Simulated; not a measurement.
# CoSn2: a trial structure relaxed, part 4 of 4

Aim: relax CoSn2 from this start, AlB2 type (P6/mmm, No. 191), and see where it ends.

DFT PBE, scalar-relativistic, plane waves, PAW. The steps go on from the part before.

## 5. Full relaxation

Contents of input.yaml:

```yaml
crystal:
  lattice:
    - [5.0783202293, 0.0, 0.0]
    - [-2.5391601147, 4.3979543271, 0.0]
    - [0.0, 0.0, 2.9344168353]
  atoms:
    - { symbol: Co, position: [0.0, 0.0, 0.0], spin: 2.0 }
    - { symbol: Sn, position: [0.3333333333, 0.6666666667, 0.5] }
    - { symbol: Sn, position: [0.6666666667, 0.3333333333, 0.5] }
basis:
  ecutwfc: 420
kpoints:
  mp_grid: { grid: [12, 12, 16] }
hamiltonian:
  xc: pbe
scf:
  occupations: { method: gaussian, width: 0.1 }
output:
  forces: true
  stress: true
  eigenvalues: true
  populations: true
magnetization:
  spin_polarized: true
relax:
  adjacent_minimum: "off"
  f_tol: 0.01
  max_steps: 80
  cell: { stress_tol: 0.05 }
```

Run with:

```sh
$ dft run input.yaml --threads 1 --pin off --max-ram 2560MiB --backend cpu --events-out ev --progress --plain --runs-dir out
```

The log of the run:

```text
Warning: RAYON_NUM_THREADS=1 ignored (pool sized by the plan → 1); use --threads N
Engine: dft, x86_64-unknown-linux-gnu
Pseudopotentials: kind: paw
Pseudopotential: Co, paw, valence charge 17, recommended cutoff 420 eV (normal), Co.paw
Pseudopotential: Sn, paw, valence charge 14, recommended cutoff 420 eV (normal), Sn.paw
Functional definition: PBE
  parameter kappa = 0.804
  parameter beta = 0.06672455060314922
  exchange = pbe_x(kappa = kappa, mu = beta*pi^2/3)
  correlation = pbe_c(beta = beta)
Crystal: 3 atoms, lattice volume = 65.538 Å³
Basis set: ecut = 420 eV, 1263 PW (Γ), exchange–correlation on 72×72×40 points (8 copies of the dense FFT grid, shifted against one another)
Bands: 29, of which v1, the nominal top of the filled ones, is band 23 counted from 1 (22 counted from 0)
Symmetry: 24 space group operations
Space group: P6/mmm (ITA 191), of the structure as read, at distance tolerance 4.0e-5 Å
Magnetic group: BNS 191.233 (UNI 1463), of the structure as read, at distance tolerance 4.0e-5 Å
k-points: 171 of 2304
Non-local potential: Co, projectors of the file, l = 0: 3, l = 1: 2, l = 2: 3, l = 3: 1
Non-local potential: Sn, projectors of the file, l = 0: 2, l = 1: 2, l = 2: 2, l = 3: 2
PAW form: soft (Blöchl's): semilocal exchange-correlation on the pseudo side does not see the compensation charge
PAW one-centre angular grid: Co, 590 points (default); XC on 64 Gauss nodes
PAW one-centre angular grid: Sn, 590 points (default); XC on 64 Gauss nodes
Initial density: superposition of atomic densities (chi_scale 0.1, normalization cell)
Starting moments: Σ|m| = 2 μB on 1 of 3 sites
Initial wavefunctions: pseudopotential atomic-orbital guess
Functional: x = pbe(κ = 0.804, μ = 0.2195149727645171), c = pbe(β = 0.06672455060314922)
iter 1 solved again at ethr=2.11e-3 eV; its pass at ethr=3.10e-3 eV (dr2=9.50e-1 eV) is discarded
SCF iter   1: F=—  HF=-17171.429294 eV  |F-HF|=—  |Δ(HF+E_count)|=         —  Δρ=2.53e-2 (↑2.53e-2 ↓1.42e-2)  dr2=9.53e-1  dr2_m=5.23e-2  M=1.970 μB ∫|m|=2.073 μB  β_m=0.30  ethr=2.11e-3  ⟨swp⟩=1.0  Hψ=53891  notcnv=0
Mixer restart at iter 1: flushing history
preconditioner: auto → Kerker (q_TF=auto, 2.563 Å⁻¹)  [metal: Δε(μ)=0.002 eV  Ē_g=16.322 eV  σ=0.100 eV  W_gap=0.01  n_scr=14 (ndim 8)  ℏωp=27.9 eV  f_vac=0.000  D(μ)=5.48/eV (n_scr^D=68)]
spin=Collinear: Kerker preconditioning applied to the charge; magnetization (m = ρ↑ − ρ↓) channel mixes plain (no charge-response kernel on spin).
SCF iter   2: F=—  HF=-17172.032816 eV  |F-HF|=—  |Δ(HF+E_count)|=   6.04e-1  Δρ=1.21e-2 (↑1.21e-2 ↓1.09e-2)  dr2=4.03e-1  dr2_m=2.13e-2  M=1.960 μB ∫|m|=2.074 μB  β_m=0.47  ethr=2.11e-3  ⟨swp⟩=2.0  Hψ=13978  notcnv=0
SCF iter   3: F=—  HF=-17172.486916 eV  |F-HF|=—  |Δ(HF+E_count)|=   4.54e-1  Δρ=1.23e-2 (↑5.70e-3 ↓1.23e-2)  dr2=3.20e-1  dr2_m=1.02e-2  M=1.886 μB ∫|m|=2.025 μB  β_m=0.58  ethr=8.96e-4  ⟨swp⟩=2.1  Hψ=14422  notcnv=0  defer=416
SCF iter   4: F=—  HF=-17172.565796 eV  |F-HF|=—  |Δ(HF+E_count)|=   7.89e-2  Δρ=6.16e-3 (↑6.16e-3 ↓5.16e-3)  dr2=3.66e-2  dr2_m=1.30e-2  M=1.841 μB ∫|m|=1.999 μB  β_m=0.79  ethr=7.12e-4  ⟨swp⟩=2.5  Hψ=13992  notcnv=0  defer=414
SCF iter   5: F=—  HF=-17172.570059 eV  |F-HF|=—  |Δ(HF+E_count)|=         —  Δρ=7.37e-3 (↑2.14e-3 ↓7.37e-3)  dr2=3.77e-2  dr2_m=4.67e-3  M=1.894 μB ∫|m|=2.045 μB  β_m=0.79  ethr=8.13e-5  ⟨swp⟩=2.0  Hψ=15958  notcnv=0  defer=416
Mixer restart at iter 5: flushing history
SCF iter   6: F=—  HF=-17172.584481 eV  |F-HF|=—  |Δ(HF+E_count)|=   1.44e-2  Δρ=4.94e-3 (↑4.94e-3 ↓4.06e-3)  dr2=2.19e-2  dr2_m=4.54e-4  M=1.887 μB ∫|m|=2.034 μB  β_m=0.65  ethr=8.13e-5  ⟨swp⟩=2.0  Hψ=19390  notcnv=0  defer=424
SCF iter   7: F=—  HF=-17172.576502 eV  |F-HF|=—  |Δ(HF+E_count)|=   7.98e-3  Δρ=3.61e-3 (↑6.45e-4 ↓3.61e-3)  dr2=9.82e-3  dr2_m=1.44e-3  M=1.910 μB ∫|m|=2.058 μB  β_m=0.72  ethr=4.88e-5  ⟨swp⟩=2.0  Hψ=21790  notcnv=0  defer=411
SCF iter   8: F=—  HF=-17172.576814 eV  |F-HF|=—  |Δ(HF+E_count)|=   3.13e-4  Δρ=9.07e-4 (↑1.76e-4 ↓9.07e-4)  dr2=3.10e-4  dr2_m=9.63e-5  M=1.903 μB ∫|m|=2.050 μB  β_m=0.82  ethr=2.18e-5  ⟨swp⟩=2.0  Hψ=11909  notcnv=0  defer=413
SCF iter   9: F=—  HF=-17172.576910 eV  |F-HF|=—  |Δ(HF+E_count)|=   9.52e-5  Δρ=5.36e-4 (↑2.23e-4 ↓5.36e-4)  dr2=1.58e-4  dr2_m=2.15e-5  M=1.903 μB ∫|m|=2.049 μB  β_m=0.91  ethr=6.89e-7  ⟨swp⟩=2.0  Hψ=13186  notcnv=0  defer=413
SCF iter  10: F=—  HF=-17172.576935 eV  |F-HF|=—  |Δ(HF+E_count)|=   2.55e-5  Δρ=1.41e-4 (↑5.51e-5 ↓1.41e-4)  dr2=9.36e-6  dr2_m=3.45e-6  M=1.905 μB ∫|m|=2.050 μB  β_m=0.81  ethr=3.51e-7  ⟨swp⟩=3.0  Hψ=18246  notcnv=0  defer=413
SCF iter  11: F=—  HF=-17172.576935 eV  |F-HF|=—  |Δ(HF+E_count)|=   2.48e-7  Δρ=2.54e-5 (↑1.34e-5 ↓2.54e-5)  dr2=7.13e-7  dr2_m=5.25e-8  M=1.905 μB ∫|m|=2.050 μB  β_m=0.91  ethr=2.08e-8  ⟨swp⟩=2.0  Hψ=16790  notcnv=0  defer=413
SCF iter  12: F=—  HF=-17172.576935 eV  |F-HF|=—  |Δ(HF+E_count)|=   6.53e-8  Δρ=9.48e-6 (↑7.89e-6 ↓9.48e-6)  dr2=3.01e-8  dr2_m=4.07e-8  M=1.905 μB ∫|m|=2.050 μB  β_m=0.95  ethr=1.58e-9  ⟨swp⟩=2.5  Hψ=17903  notcnv=0  defer=413
SCF iter  13: F=—  HF=-17172.576935 eV  |F-HF|=—  |Δ(HF+E_count)|=   2.02e-8  Δρ=1.35e-6 (↑7.06e-7 ↓1.35e-6)  dr2=3.08e-9  dr2_m=1.33e-10  M=1.905 μB ∫|m|=2.050 μB  β_m=0.98  ethr=6.68e-11  ⟨swp⟩=2.9  Hψ=18081  notcnv=0  defer=413
SCF iter  14: F=-17172.576935 eV  HF=-17172.576935 eV  |F-HF|=5.46e-11  |Δ(HF+E_count)|=  2.33e-10  Δρ=4.99e-7 (↑2.45e-7 ↓4.99e-7)  dr2=1.49e-10  dr2_m=3.73e-11  M=1.905 μB ∫|m|=2.050 μB  ethr=6.84e-12  ⟨swp⟩=6.6  Hψ=36509  notcnv=0
SCF 1 converged in 14 iterations: F = -17172.576935 eV  dr2 = 1.49e-10
relax step   1: F+E_penalty+E_count = -17172.57693524 eV  Δ(F+E_penalty+E_count) = +0.000e0 eV  max|allowed force component| = 1.850e-16 eV/Å  Δτ_max = 0.0000 Å  P = +0.084 GPa  Ω = 65.538 Å³  (14 SCF iters, dr2 threshold 1.00e-7 eV, accepted)
Crystal: 3 atoms, lattice volume = 65.693 Å³
Basis set: ecut = 420 eV, 1287 PW (Γ), exchange–correlation on 72×72×40 points (8 copies of the dense FFT grid, shifted against one another)
Initial density: handed on by an earlier stage of this run
Starting moments: Σ|m| = 2 μB on 1 of 3 sites; this step starts from the density that it was given
Initial wavefunctions: those handed on with the density
iter 1 solved again at ethr=2.82e-7 eV; its pass at ethr=3.10e-3 eV (dr2=1.27e-4 eV) is discarded
SCF iter   1: F=—  HF=-17172.577788 eV  |F-HF|=—  |Δ(HF+E_count)|=         —  Δρ=4.41e-4 (↑2.53e-4 ↓4.41e-4)  dr2=1.39e-4  dr2_m=2.82e-5  M=1.904 μB ∫|m|=2.051 μB  β_m=0.65  ethr=2.82e-7  ⟨swp⟩=2.0  Hψ=58157  notcnv=0
preconditioner: auto → none  [metal: Δε(μ)=0.001 eV  Ē_g=16.770 eV  σ=0.100 eV  W_gap=0.01  n_scr=8 (ndim 8)  ℏωp=27.9 eV  f_vac=0.000  D(μ)=3.27/eV (n_scr^D=32)]
SCF iter   2: F=—  HF=-17172.577781 eV  |F-HF|=—  |Δ(HF+E_count)|=   6.96e-6  Δρ=1.92e-4 (↑6.10e-5 ↓1.92e-4)  dr2=1.56e-5  dr2_m=4.85e-6  M=1.904 μB ∫|m|=2.052 μB  β_m=0.55  ethr=2.82e-7  ⟨swp⟩=2.0  Hψ=12819  notcnv=0
SCF iter   3: F=—  HF=-17172.577796 eV  |F-HF|=—  |Δ(HF+E_count)|=   1.60e-5  Δρ=1.50e-4 (↑1.50e-4 ↓6.55e-5)  dr2=1.09e-5  dr2_m=3.02e-6  M=1.905 μB ∫|m|=2.052 μB  β_m=0.48  ethr=3.46e-8  ⟨swp⟩=2.0  Hψ=17787  notcnv=0
SCF iter   4: F=—  HF=-17172.577792 eV  |F-HF|=—  |Δ(HF+E_count)|=   4.44e-6  Δρ=6.95e-5 (↑2.25e-5 ↓6.95e-5)  dr2=1.38e-6  dr2_m=1.21e-6  M=1.905 μB ∫|m|=2.052 μB  β_m=0.71  ethr=2.43e-8  ⟨swp⟩=2.0  Hψ=17767  notcnv=0
SCF iter   5: F=—  HF=-17172.577795 eV  |F-HF|=—  |Δ(HF+E_count)|=   3.09e-6  Δρ=2.09e-5 (↑1.52e-5 ↓2.09e-5)  dr2=5.01e-7  dr2_m=1.55e-7  M=1.905 μB ∫|m|=2.053 μB  β_m=0.69  ethr=3.07e-9  ⟨swp⟩=2.4  Hψ=16872  notcnv=0
SCF iter   6: F=—  HF=-17172.577795 eV  |F-HF|=—  |Δ(HF+E_count)|=   2.33e-7  Δρ=1.48e-5 (↑1.16e-5 ↓1.48e-5)  dr2=6.31e-8  dr2_m=9.68e-8  M=1.905 μB ∫|m|=2.053 μB  β_m=0.82  ethr=1.11e-9  ⟨swp⟩=2.3  Hψ=17752  notcnv=0
SCF iter   7: F=—  HF=-17172.577796 eV  |F-HF|=—  |Δ(HF+E_count)|=   2.33e-7  Δρ=2.24e-5 (↑2.22e-6 ↓2.24e-5)  dr2=3.11e-7  dr2_m=8.07e-8  M=1.906 μB ∫|m|=2.054 μB  β_m=0.84  ethr=1.40e-10  ⟨swp⟩=2.3  Hψ=17059  notcnv=0
SCF iter   8: F=-17172.577796 eV  HF=-17172.577796 eV  |F-HF|=2.03e-9  |Δ(HF+E_count)|=   1.33e-8  Δρ=1.96e-6 (↑5.25e-7 ↓1.96e-6)  dr2=2.73e-9  dr2_m=4.71e-10  M=1.905 μB ∫|m|=2.053 μB  ethr=1.40e-10  ⟨swp⟩=2.1  Hψ=29484  notcnv=0
SCF 2 converged in 8 iterations: F = -17172.577796 eV  dr2 = 2.73e-9
relax step   2: F+E_penalty+E_count = -17172.57779559 eV  Δ(F+E_penalty+E_count) = -8.604e-4 eV  max|allowed force component| = 1.480e-16 eV/Å  Δτ_max = 0.0000 Å  P = -0.041 GPa  Ω = 65.693 Å³  energy of the carried Pulay correction = -5.520e-5 eV  (8 SCF iters, dr2 threshold 3.00e-7 eV, accepted)
Crystal: 3 atoms, lattice volume = 65.644 Å³
iter 1 solved again at ethr=8.09e-9 eV; its pass at ethr=3.10e-3 eV (dr2=3.64e-6 eV) is discarded
SCF iter   1: F=—  HF=-17172.577893 eV  |F-HF|=—  |Δ(HF+E_count)|=         —  Δρ=9.57e-5 (↑5.68e-5 ↓9.57e-5)  dr2=6.80e-6  dr2_m=1.33e-6  M=1.906 μB ∫|m|=2.053 μB  β_m=0.65  ethr=8.09e-9  ⟨swp⟩=3.0  Hψ=56570  notcnv=0
preconditioner: auto → none  [metal: Δε(μ)=0.002 eV  Ē_g=16.771 eV  σ=0.100 eV  W_gap=0.01  n_scr=8 (ndim 8)  ℏωp=27.9 eV  f_vac=0.000  D(μ)=3.26/eV (n_scr^D=32)]
SCF iter   2: F=—  HF=-17172.577893 eV  |F-HF|=—  |Δ(HF+E_count)|=   3.50e-7  Δρ=4.30e-5 (↑1.81e-5 ↓4.30e-5)  dr2=9.55e-7  dr2_m=2.18e-7  M=1.906 μB ∫|m|=2.053 μB  β_m=0.53  ethr=8.09e-9  ⟨swp⟩=2.4  Hψ=17107  notcnv=0
SCF iter   3: F=—  HF=-17172.577894 eV  |F-HF|=—  |Δ(HF+E_count)|=   7.85e-7  Δρ=3.29e-5 (↑3.29e-5 ↓1.70e-5)  dr2=5.01e-7  dr2_m=1.67e-7  M=1.906 μB ∫|m|=2.053 μB  β_m=0.48  ethr=2.12e-9  ⟨swp⟩=2.0  Hψ=17784  notcnv=0
SCF iter   4: F=—  HF=-17172.577893 eV  |F-HF|=—  |Δ(HF+E_count)|=   1.85e-7  Δρ=1.55e-5 (↑5.38e-6 ↓1.55e-5)  dr2=6.47e-8  dr2_m=6.30e-8  M=1.906 μB ∫|m|=2.053 μB  β_m=0.72  ethr=1.11e-9  ⟨swp⟩=2.0  Hψ=17749  notcnv=0
SCF iter   5: F=—  HF=-17172.577894 eV  |F-HF|=—  |Δ(HF+E_count)|=   1.82e-7  Δρ=5.21e-6 (↑4.34e-6 ↓5.21e-6)  dr2=2.64e-8  dr2_m=1.16e-8  M=1.906 μB ∫|m|=2.053 μB  β_m=0.71  ethr=1.44e-10  ⟨swp⟩=2.4  Hψ=18083  notcnv=0
SCF iter   6: F=—  HF=-17172.577894 eV  |F-HF|=—  |Δ(HF+E_count)|=   2.11e-8  Δρ=3.64e-6 (↑2.74e-6 ↓3.64e-6)  dr2=3.90e-9  dr2_m=5.72e-9  M=1.906 μB ∫|m|=2.053 μB  β_m=0.84  ethr=5.86e-11  ⟨swp⟩=2.2  Hψ=17487  notcnv=0
SCF iter   7: F=-17172.577894 eV  HF=-17172.577894 eV  |F-HF|=1.36e-9  |Δ(HF+E_count)|=   1.11e-8  Δρ=1.96e-6 (↑5.60e-7 ↓1.96e-6)  dr2=1.80e-9  dr2_m=8.73e-10  M=1.906 μB ∫|m|=2.053 μB  ethr=8.66e-12  ⟨swp⟩=2.1  Hψ=32629  notcnv=0
SCF 3 converged in 7 iterations: F = -17172.577894 eV  dr2 = 1.80e-9
relax step   3: F+E_penalty+E_count = -17172.57789359 eV  Δ(F+E_penalty+E_count) = -9.799e-5 eV  max|allowed force component| = 3.084e-16 eV/Å  Δτ_max = 0.0000 Å  P = -0.001 GPa  Ω = 65.644 Å³  energy of the carried Pulay correction = -3.719e-5 eV  (7 SCF iters, dr2 threshold 4.65e-8 eV, accepted)
Initial wavefunctions: pseudopotential atomic-orbital guess (no wavefunctions were taken with the density)
iter 1 solved again at ethr=3.44e-8 eV; its pass at ethr=3.10e-3 eV (dr2=1.55e-5 eV) is discarded
SCF iter   1: F=—  HF=-17172.577824 eV  |F-HF|=—  |Δ(HF+E_count)|=         —  Δρ=9.58e-5 (↑9.58e-5 ↓7.95e-5)  dr2=4.27e-7  dr2_m=9.13e-8  M=1.906 μB ∫|m|=2.053 μB  β_m=0.65  ethr=3.44e-8  ⟨swp⟩=3.9  Hψ=73269  notcnv=0
preconditioner: auto → none  [metal: Δε(μ)=0.003 eV  Ē_g=16.772 eV  σ=0.100 eV  W_gap=0.01  n_scr=8 (ndim 8)  ℏωp=27.9 eV  f_vac=0.000  D(μ)=3.26/eV (n_scr^D=32)]
SCF iter   2: F=—  HF=-17172.577919 eV  |F-HF|=—  |Δ(HF+E_count)|=   9.52e-5  Δρ=3.36e-5 (↑3.36e-5 ↓2.79e-5)  dr2=6.76e-8  dr2_m=1.13e-8  M=1.906 μB ∫|m|=2.053 μB  β_m=0.62  ethr=9.50e-10  ⟨swp⟩=1.5  Hψ=10339  notcnv=0
SCF iter   3: F=—  HF=-17172.577932 eV  |F-HF|=—  |Δ(HF+E_count)|=   1.33e-5  Δρ=9.37e-6 (↑9.37e-6 ↓6.81e-6)  dr2=9.05e-8  dr2_m=1.29e-9  M=1.906 μB ∫|m|=2.053 μB  β_m=0.45  ethr=1.50e-10  ⟨swp⟩=2.0  Hψ=17787  notcnv=0
SCF iter   4: F=—  HF=-17172.577932 eV  |F-HF|=—  |Δ(HF+E_count)|=   1.69e-7  Δρ=9.92e-7 (↑5.53e-7 ↓9.92e-7)  dr2=2.02e-10  dr2_m=2.28e-10  M=1.906 μB ∫|m|=2.053 μB  β_m=0.58  ethr=1.50e-10  ⟨swp⟩=2.0  Hψ=17255  notcnv=0
SCF iter   5: F=—  HF=-17172.577932 eV  |F-HF|=—  |Δ(HF+E_count)|=   4.92e-7  Δρ=5.33e-7 (↑3.37e-7 ↓5.33e-7)  dr2=1.08e-10  dr2_m=1.07e-10  M=1.906 μB ∫|m|=2.053 μB  β_m=0.61  ethr=1.00e-12  ⟨swp⟩=2.0  Hψ=17495  notcnv=0
SCF iter   6: F=—  HF=-17172.577932 eV  |F-HF|=—  |Δ(HF+E_count)|=  1.38e-10  Δρ=2.78e-7 (↑1.60e-7 ↓2.78e-7)  dr2=1.91e-11  dr2_m=2.72e-11  M=1.906 μB ∫|m|=2.053 μB  β_m=0.81  ethr=1.00e-12  ⟨swp⟩=1.7  Hψ=10649  notcnv=0
SCF iter   7: F=—  HF=-17172.577932 eV  |F-HF|=—  |Δ(HF+E_count)|=  1.02e-10  Δρ=4.76e-8 (↑4.76e-8 ↓4.70e-8)  dr2=7.70e-13  dr2_m=1.06e-12  M=1.906 μB ∫|m|=2.053 μB  β_m=0.85  ethr=1.00e-12  ⟨swp⟩=2.0  Hψ=11440  notcnv=0
SCF iter   8: F=-17172.577932 eV  HF=-17172.577932 eV  |F-HF|=0.00e0  |Δ(HF+E_count)|=    0.00e0  Δρ=5.09e-8 (↑1.05e-8 ↓5.09e-8)  dr2=1.28e-12  dr2_m=4.14e-13  M=1.906 μB ∫|m|=2.053 μB  ethr=1.00e-12  ⟨swp⟩=4.5  Hψ=39738  notcnv=0
SCF 4 converged in 8 iterations: F = -17172.577932 eV  dr2 = 1.28e-12
relax step   4: F+E_penalty+E_count = -17172.57793179 eV  Δ(F+E_penalty+E_count) = -3.820e-5 eV  max|allowed force component| = 2.220e-16 eV/Å  Δτ_max = 0.0000 Å  P = -0.000 GPa  Ω = 65.644 Å³  stress off target by 1.97e-3 GPa  SCF on the basis re-selected at this cell (its energy is not comparable with the rows above)  (8 SCF iters)
basis re-selected at this cell: Δ(F+E_penalty+E_count) = -3.820e-5 eV, ΔP = +0.000 GPa vs the last step (what re-selecting the basis moved, of the pressure what is left beyond the Pulay correction that the steps carried, after the strain that the cell walked since its last selection, with what the two solves' SCF thresholds leave and, on support functions, any second-order correction that the steps lacked; it is no measure of the basis error at this ecutwfc). This SCF's stress stands 1.97e-3 GPa from its target on what of the cell is left free (relax.cell.stress_tol is 5.00e-2 GPa) and its largest allowed force component is 2.22e-16 eV/Å (relax.f_tol is 1.00e-2 eV/Å): within both
SCF converged after 8 iterations
Magnetization: 1.9056 μB (23.4528 up, 21.5472 down)
Absolute magnetization: 2.0562 μB (∫|ρ↑−ρ↓|, with the PAW one-centre terms)
Spin contamination: 0.0990 ħ² per cell (⟨S²⟩ above its minimum at these occupations)
Per-site moments (μB) at R_I (Å): [(1.849650570126149, 1.205202282154414), (0.03573913747786627, 1.205202282154414), (0.03573913747786639, 1.205202282154414)]
Free energy (F): -17172.577932 eV
Harris-Foulkes:  -17172.577932 eV  (|F-HF|=0.00e0)
Internal energy: -17172.561636 eV  (E = F + TS)
E sigma→0 (E₀):  -17172.569784 eV
Entropy (-TS):   -0.016296 eV (-5.432 meV/atom)
Fermi energy:    12.156173 eV
--- Per-component energies (eV) ---
  E_band       = -477.517712
  E_kinetic    = 821.585694
  E_local      = -5198.162234  (includes V_loc(G=0)·N_el)
  E_nonlocal   = 401.980715
  E_hartree    = 2550.375598
  E_xc         = -920.631129
  E_vxc        = -392.560534  (∫ρ·V_xc dr)
  E_paw        = -9795.028573  (= ΣΔE_a)
  E_vpaw       = -1211.112527  (= ΣTr[D̂ρ^β])
  E_aug_tail   = 0.000077  (compensation charges beyond the density's cutoff)
  E_ewald      = -5032.681784
  E_smearing   = -0.016296  (= −TS)
  E_closure    = -0.000000  (closes the sum)
  Σ components = -17172.577932   (vs F -17172.577932, Δ=0.00e0)
--- Forces (eV/Å), atoms counted from 1 ---
  atom   1  Co    -0.00000000     0.00000000     0.00000000
  atom   2  Sn     0.00000000    -0.00000000     0.00000000
  atom   3  Sn    -0.00000000     0.00000000    -0.00000000
  max |Σ_I F_I| component: 5.55e-17 eV/Å
--- Stress (GPa, compression-positive) ---
        0.000640       0.000000       0.000000
        0.000000       0.000640      -0.000000
        0.000000      -0.000000      -0.001971
  P = ⅓ Tr σ = -0.0002 GPa (-0.002 kbar)
--- Band table (eV; the first three rows and the last of 342) ---
  k-point 0 ↑: bands = ["-83.5999", "-47.1610", "-46.7721", "-46.7721", "-9.7463", "-9.5749", "-9.4678", "-9.4678", "-9.3235", "-9.3235", "-9.3187", "-9.3187", "-9.2218", "-9.2218", "0.7444", "6.8474", "8.4232", "8.4232", "9.3704", "10.1015", "10.1015", "11.3594", "11.3594", "11.4107", "11.4107", "12.3494", "18.3882", "22.3358", "23.8928"]
  k-point 1 ↑: bands = ["-83.5998", "-47.1621", "-46.7720", "-46.7720", "-9.7286", "-9.5552", "-9.4670", "-9.4670", "-9.3266", "-9.3266", "-9.3227", "-9.3227", "-9.2281", "-9.2281", "0.8158", "6.9131", "8.4839", "8.4839", "9.4220", "10.0333", "10.0333", "11.3695", "11.3695", "11.5409", "11.5409", "12.3767", "17.4506", "23.0885", "23.3535"]
  k-point 2 ↑: bands = ["-83.5996", "-47.1649", "-46.7717", "-46.7717", "-9.6782", "-9.4989", "-9.4648", "-9.4648", "-9.3490", "-9.3490", "-9.3207", "-9.3207", "-9.2459", "-9.2459", "1.0305", "7.1117", "8.6609", "8.6609", "9.5661", "9.8796", "9.8796", "11.4007", "11.4007", "11.8822", "11.8822", "12.4585", "15.7441", "21.4074", "23.8852"]
  k-point 170 ↓: bands = ["-81.5042", "-44.9614", "-44.8100", "-44.8100", "-9.5542", "-9.5348", "-9.4483", "-9.4483", "-9.4122", "-9.4122", "-9.3601", "-9.1621", "-9.0978", "-9.0978", "6.5356", "6.5356", "8.6365", "8.6365", "9.6399", "11.1927", "11.8723", "11.8723", "11.9882", "11.9882", "13.8284", "16.6908", "16.7650", "16.7650", "18.2741"]
--- Relaxed structure (3 steps of the walk, 3 accepted, 1 SCFs on fresh bases) ---
  F+E_penalty+E_count = -17172.57793179 eV   max|allowed force component| = 2.220e-16 eV/Å   (the final SCF, on the basis selected at the relaxed cell)
  cell:  # Å, volume = 65.6437 Å³
    - [5.093464195152231, 2.8953595812763383e-11, 7.218348170832892e-31]
    - [-2.5467320976011902, 4.411069386253815, 1.099219789942005e-19]
    - [1.8689750049181476e-34, 7.334248646980951e-20, 2.9217025021925185]
  atoms:
    - { symbol: Co, position: [3.04832601251103e-35, -7.176939440218561e-35, -5.795634610449096e-70] }
    - { symbol: Sn, position: [0.3333333333333333, 0.6666666666666666, 0.49999999999999994] }
    - { symbol: Sn, position: [0.6666666666666665, 0.3333333333333333, 0.49999999999999994] }
--- Löwdin populations: 3 sites ---
  site symbol       q [e]    m [muB]
     0     Co     16.4923     1.8383
     1     Sn     14.1453     0.0486
     2     Sn     14.1453     0.0486
  spilling = 0.004826 (of n_electrons = 45.000000)
```

Run time: 88 s. Hardware: 1 thread of Intel Xeon 6975P-C (Granite Rapids), shared host; peak memory 0.76 GiB.

Step by step:

```csv
step,energy from step 1 (eV/cell),largest force component (eV/Å),pressure (GPa),volume (Å³)
1,0.0000,0.0000,0.08,65.54
2,-0.0009,0.0000,-0.04,65.69
3,-0.0010,0.0000,0.00,65.64
4,-0.0010,0.0000,0.00,65.64
```

Step 1 is the start. Step 4 repeats the geometry before it on a plane-wave basis chosen anew for that cell, so its energy need not be comparable with the rows above.

|  | before | after | change |
| --- | --- | --- | --- |
| a (Å) | 5.078 | 5.093 | +0.3 % |
| b (Å) | 5.078 | 5.093 | +0.3 % |
| c (Å) | 2.934 | 2.922 | -0.4 % |
| volume (Å³/atom) | 21.85 | 21.88 | +0.2 % |
| shortest distance (Å) | 2.932 | 2.922 | -0.4 % |
| space group (0.01 Å) | P6/mmm | P6/mmm | same |

The run keeps the 24 symmetry operations of the start, so it could not have lowered the symmetry.

By site:

```csv
atom,moment in the atom's sphere (μB),Löwdin electrons
Co1,1.85,16.49
Sn2,0.04,14.15
Sn3,0.04,14.15
```

The Löwdin counts miss 0.22 of the 45 electrons, which the atomic orbitals do not span, so they are no charges.

## 6. Results

What follows sums up all 4 parts. Changes of volume or cell count from the first structure of part 1.

Formation energies count from the elements, computed with the same settings in runs not shown here.

```
                          quantity                                                                       value
                              cell  a = 5.093 Å, b = 5.093 Å, c = 2.922 Å, α = 90.00°, β = 90.00°, γ = 120.00°
                       space group                                                            P6/mmm (No. 191)
                            volume                                                               21.88 Å³/atom
                   gap on the mesh                                                                none (metal)
formation energy from the elements                                                              +0.669 eV/atom
                    largest moment                                                                     1.85 μB
```

**Reading.** The space group stayed P6/mmm, and from the first guess the volume went from 17.86 to 21.88 Å³/atom. The formation energy of +0.67 eV/atom is positive, so the elements lie lower than this structure; another structure of the compound can lie lower.
